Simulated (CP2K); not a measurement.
# CH3FN2OSi (SMILES N=C=N[SiH](O)F): IPEA1-xTB, part 2 of 2

CP2K 2026.2.

## (3) The doublet cation

Input file mol.inp:

```
&GLOBAL
  PROJECT_NAME mol
  RUN_TYPE ENERGY_FORCE
  PRINT_LEVEL MEDIUM
&END GLOBAL

&FORCE_EVAL
  METHOD QUICKSTEP
  &DFT
    CHARGE 1
    MULTIPLICITY 2
    UKS T
    &QS
      METHOD XTB
      EPS_DEFAULT 1.0E-10
      &XTB
        GFN_TYPE TBLITE
        &TBLITE
          METHOD IPEA1
        &END TBLITE
        CHECK_ATOMIC_CHARGES F
      &END XTB
    &END QS
    &POISSON
      PERIODIC NONE
      POISSON_SOLVER ANALYTIC
    &END POISSON
    &SCF
      SCF_GUESS ATOMIC
      EPS_SCF 1.0E-06
      MAX_SCF 150
      ADDED_MOS 8
      &DIAGONALIZATION
        ALGORITHM STANDARD
      &END DIAGONALIZATION
      &MIXING
        METHOD DIRECT_P_MIXING
        ALPHA 0.4
      &END MIXING
      &SMEAR ON
        METHOD FERMI_DIRAC
        ELECTRONIC_TEMPERATURE [K] 300
      &END SMEAR
    &END SCF
    &PRINT
      &MOMENTS
        PERIODIC F
        REFERENCE COM
        MAX_MOMENT 1
      &END MOMENTS
      &MO ON
        ENERGIES T
        OCCUPATION_NUMBERS T
        NDIGITS 6
        &EACH
          QS_SCF 0
        &END EACH
        ADD_LAST NUMERIC
      &END MO
      &HIRSHFELD OFF
      &END HIRSHFELD
    &END PRINT
  &END DFT
  &SUBSYS
    &CELL
      ABC 20.8 18.5 20.9
      PERIODIC NONE
    &END CELL
    &COORD
      N     -1.825650    -0.323390     2.104260
      C     -0.986620    -0.077070     1.281420
      N     -0.080110    -0.095210     0.494760
      Si     0.468610     0.150020    -1.106060
      O      1.768750    -0.750310    -1.389440
      F      0.883900     1.706330    -1.141030
      H     -2.304440     0.271020     2.745920
      H     -0.445890    -0.112910    -2.186380
      H      2.521450    -0.768470    -0.803450
    &END COORD
    &TOPOLOGY
      &CENTER_COORDINATES
      &END CENTER_COORDINATES
    &END TOPOLOGY
  &END SUBSYS
  &PRINT
    &FORCES ON
    &END FORCES
  &END PRINT
&END FORCE_EVAL
```

Run with:

```bash
OMP_NUM_THREADS=1 cp2k.psmp -i mol.inp -o mol.out
```

The log of the run:

```text
CP2K| version string:                                       CP2K version 2026.2
 CP2K| Input file name                                                   mol.inp

 GLOBAL| Basis set file name                                           BASIS_SET
 GLOBAL| Potential file name                                           POTENTIAL
 GLOBAL| Coordinate file name                                      __STD_INPUT__
 GLOBAL| Method name                                                        CP2K
 GLOBAL| Project name                                                        mol
 GLOBAL| Run type                                                   ENERGY_FORCE
 GLOBAL| FFT library                                                       FFTW3
 GLOBAL| Diagonalization library                                       ScaLAPACK
 GLOBAL| Global print level                                               MEDIUM
 GLOBAL| Total number of message passing processes                             1
 GLOBAL| Number of threads for this process                                    1
 GLOBAL| CPU model name                                                  UNKNOWN

 CELL| Volume [angstrom^3]:                                          8042.320000
 CELL| Vector a [angstrom]:      20.800     0.000     0.000   |a| =    20.800000
 CELL| Vector b [angstrom]:       0.000    18.500     0.000   |b| =    18.500000
 CELL| Vector c [angstrom]:       0.000     0.000    20.900   |c| =    20.900000
 CELL| Angle (b,c), alpha [degree]:                                    90.000000
 CELL| Angle (a,c), beta  [degree]:                                    90.000000
 CELL| Angle (a,b), gamma [degree]:                                    90.000000
 CELL| Numerically orthorhombic:                                             YES
 CELL| Periodicity                                                          NONE

 GENERATE|  Preliminary Number of Bonds generated:                             0
 GENERATE|  Achieved consistency in connectivity generation.

                  #####   #####        #     #   #     #       #
                 #     # #     #      #    ##### #     #   # #####  ####
                 #     # #           #       #   ###   #       #   #    #
                 #     #  #####     #        #   #  #  #   #   #   ######
                 #   # #       #   #         #   #   # #   #   #   #
                 #    #  #     #  #          #   #  #  # # #   #    #   #
                  #### #  #####  #           #   ###   ##  #   #     ###

                                   IPEA1-xTB
                                 Version 0.0

 xTB| Parameter file                                             xTB1_parameters
 xTB| Basis expansion STO-NG                                                   6
 xTB| Basis expansion STO-NG for Hydrogen                                      4
 xTB| Repulsive pair potential accuracy                               0.1000E-09
 xTB| Repulsive enhancement factor                                      0.000000
 xTB| Halogen interaction potential                                            T
 xTB| Halogen interaction potential cutoff radius                         20.000
 xTB| Nonbonded interactions                                                   F
 xTB| vdW potential type:                                              DFTD3(BJ)
 xTB| D3 Dispersion: Parameter                                         dftd3.dat
 xTB| Huckel constants ks kp kd                        1.850     2.250     2.000
 xTB| Huckel constants ksp k2sh                                  2.080     2.850
 xTB| Mataga-Nishimoto exponent                                            2.000
 xTB| Repulsion potential exponent                                         1.500
 xTB| Coordination number scaling kcn(s) kcn(p) kc     0.006    -0.003    -0.005
 xTB| Electronegativity scaling                                           -0.007
 xTB| Halogen potential scaling kxr kx2                          1.300     0.440
 xTB| SCC mixer:                                                       AUTO
 xTB| tblite accuracy:                                                 1.000E+00
 xTB| tblite SCC mixer damping:                                            0.400
 xTB| tblite SCC mixer iterations:                                           250
 xTB| tblite SCC mixer memory:                                               250
 xTB| tblite SCC mixer solver:                                         GVD
 xTB| tblite SCC mixer omega0:                                         1.000E-02
 xTB| tblite SCC mixer min weight:                                     1.000E+00
 xTB| tblite SCC mixer max weight:                                     1.000E+05
 xTB| tblite SCC mixer weight factor:                                  1.000E-02

 ATOMIC KIND INFORMATION

  1. Atomic kind: N                                     Number of atoms:       2

     Orbital Basis Set                                                 N _STO-9G

       Number of orbital shell sets:                                           3
       Number of orbital shells:                                               3
       Number of primitive Cartesian functions:                               21
       Number of Cartesian basis functions:                                    5
       Number of spherical basis functions:                                    5
       Norm type:                                                              3

     AE Potential information for                                       Nitrogen
       Gaussian exponent of the core charge distribution:               3.555556
       Electronic configuration (s p d ...):                       2   3   0   0

[... 154 lines left out ...]
  Step     Update method      Time    Convergence         Total energy    Change
[... 33 lines left out ...]
  *** SCF run converged in    31 steps ***

  Core Hamiltonian energy:                                    -23.83273360152802
  Repulsive potential energy:                                   0.30107812899394
  Electrostatic energy:                                         0.11363094489971
  Self-consistent dispersion energy:                            0.00000000000000
  Non-self consistent dispersion energy:                       -0.00277226728130
  Correction for halogen bonding:                               0.00000000000000
  Electronic entropic energy:                                  -0.00000698110953
  Fermi energy:                                                -0.64273216591208

  Total energy:                                               -23.42559918112192
  Total energy (extrapolated to T->0):                        -23.42559569056716

 MULLIKEN POPULATION ANALYSIS

 # Atom  Element  Kind  Atomic population (alpha,beta)   Net charge  Spin moment
      1   N          1           2.742178     2.353403    -0.095581     0.388776
      3   N          1           2.715135     2.346022    -0.061156     0.369113
      2   C          2           1.820985     1.903365     0.275650    -0.082381
[... 5 lines of this table left out ...]
      9   H          6           0.350064     0.348087     0.301849     0.001977
 # Total charge and spin        16.999820    16.000180     1.000000

 TB_DIPOLE| Dipole type                                             non-periodic
 TB_DIPOLE| Ref. Point [Bohr]      19.79493574      16.90047103      18.80187895
 TB_DIPOLE| Moment [a.u.]          -1.11753728      -0.53037203       1.08595250
 TB_DIPOLE| Moment [Debye]         -2.84049616      -1.34807112       2.76021568
 TB_DIPOLE| Derivative [a.u.]       0.00000000       0.00000000       0.00000000

 MO| ALPHA EIGENVALUES AND OCCUPATION NUMBERS
 MO|
 MO|  Index      Eigenvalue [a.u.]        Eigenvalue [eV]             Occupation
 MO|      1              -1.205294             -32.797719               1.000000
 MO|      2              -1.158142             -31.514654               1.000000
 MO|      3              -1.137684             -30.957953               1.000000
[... 36 lines of this table left out ...]
 MO|     40              68.714473            1869.815910               0.000000
 MO| Sum:                                                              16.999820
 MO| E(Fermi):           -0.642732 a.u.        -17.489632 eV

 MO| BETA EIGENVALUES AND OCCUPATION NUMBERS
 MO|
 MO|  Index      Eigenvalue [a.u.]        Eigenvalue [eV]             Occupation
 MO|      1              -1.194771             -32.511359               1.000000
 MO|      2              -1.146562             -31.199543               1.000000
 MO|      3              -1.133547             -30.845383               1.000000
[... 20 lines of this table left out ...]
 MO|     24              -0.150128              -4.085204               0.000000
 MO| Sum:                                                              16.000180
 MO| E(Fermi):           -0.642732 a.u.        -17.489632 eV

 ENERGY| Total FORCE_EVAL ( QS ) energy [hartree]            -23.425599181121921

 FORCES| Atomic forces [hartree/bohr]
 FORCES|   Atom     x               y               z               |f|
 FORCES|      1  8.10465714E-03  3.26663954E-03 -1.30632639E-02   1.57164011E-02
 FORCES|      2  5.28773522E-04 -1.22851321E-02  1.51361936E-02   1.95014981E-02
 FORCES|      3 -1.95279300E-02  1.96581007E-03 -7.35305045E-03   2.09588122E-02
[... 6 lines of this table left out ...]
 FORCES| Sum    -3.34801631E-16 -3.48679419E-16  9.02056208E-17
 FORCES| Total atomic force                                       4.91738267E-16

 MEMORY| Estimated peak process memory [MiB]                                 144

 -------------------------------------------------------------------------------
 ----                             MULTIGRID INFO                            ----
 -------------------------------------------------------------------------------
 total grid count     :         12432              cutoff [a.u.]            1.00

 -------------------------------------------------------------------------------
 -                                                                             -
 -                                T I M I N G                                  -
 -                                                                             -
 -------------------------------------------------------------------------------
 SUBROUTINE                       CALLS  ASD         SELF TIME        TOTAL TIME
                                MAXIMUM       AVERAGE  MAXIMUM  AVERAGE  MAXIMUM
 CP2K                                 1  1.0    0.003    0.003    0.115    0.115
 qs_forces                            1  2.0    0.000    0.000    0.103    0.103
 qs_energies                          1  3.0    0.000    0.000    0.097    0.097
 scf_env_do_scf                       1  4.0    0.000    0.000    0.092    0.092
 scf_env_do_scf_inner_loop           31  5.0    0.003    0.003    0.092    0.092
 qs_scf_new_mos                      31  6.0    0.000    0.000    0.079    0.079
 cp_dbcsr_plus_fm_fm_t               66  7.9    0.001    0.001    0.041    0.041
 calculate_dm_sparse                 64  7.0    0.000    0.000    0.040    0.040
 dbcsr_multiply_generic              66  8.9    0.002    0.002    0.030    0.030
 eigensolver                         63  7.0    0.002    0.002    0.017    0.017
 copy_dbcsr_to_fm                   124  7.5    0.001    0.001    0.015    0.015
 make_m2s                           132  9.9    0.001    0.001    0.015    0.015
 qs_diis_b_step                      30  7.0    0.000    0.000    0.014    0.014
 dbcsr_complete_redistribute        255  9.2    0.008    0.008    0.014    0.014
 cp_fm_syevd                         63  8.0    0.013    0.013    0.013    0.013
 -------------------------------------------------------------------------------

 -------------------------------------------------------------------------------
```

Wall time 0.34 s (1 thread of Arm Neoverse V1, shared host).

## (4) What came out

The summary covers parts 1 to 2.

At IPEA1-xTB:

```
                                                    quantity         value
                             singlet CH3FN2OSi: total energy  -23.96591 Eh
singlet CH3FN2OSi: dipole moment (from atomic charges alone)        1.51 D
                              singlet CH3FN2OSi: HOMO energy     -11.94 eV
                              singlet CH3FN2OSi: LUMO energy      -6.77 eV
                            singlet CH3FN2OSi: HOMO–LUMO gap       5.18 eV
                 singlet CH3FN2OSi: largest force on an atom    1.633 eV/Å
                                doublet cation: total energy  -23.42560 Eh
          doublet cation: HOMO energy (highest over α and β)     -17.71 eV
           doublet cation: LUMO energy (lowest over α and β)     -17.29 eV
                    doublet cation: largest force on an atom    2.882 eV/Å
          vertical ionisation energy (to the doublet cation)     14.703 eV
```

What this shows: Removing an electron at fixed nuclei costs 14.70 eV (1419 kJ/mol). The largest force (singlet CH3FN2OSi) is 1.63 eV/Å: the shape isn't a stationary point for this species at this level. No empirical shift is applied, and without it xTB methods put this difference several eV too high. The dipole (singlet CH3FN2OSi) comes from point charges on the atoms alone, without atomic dipoles, so it is partial.
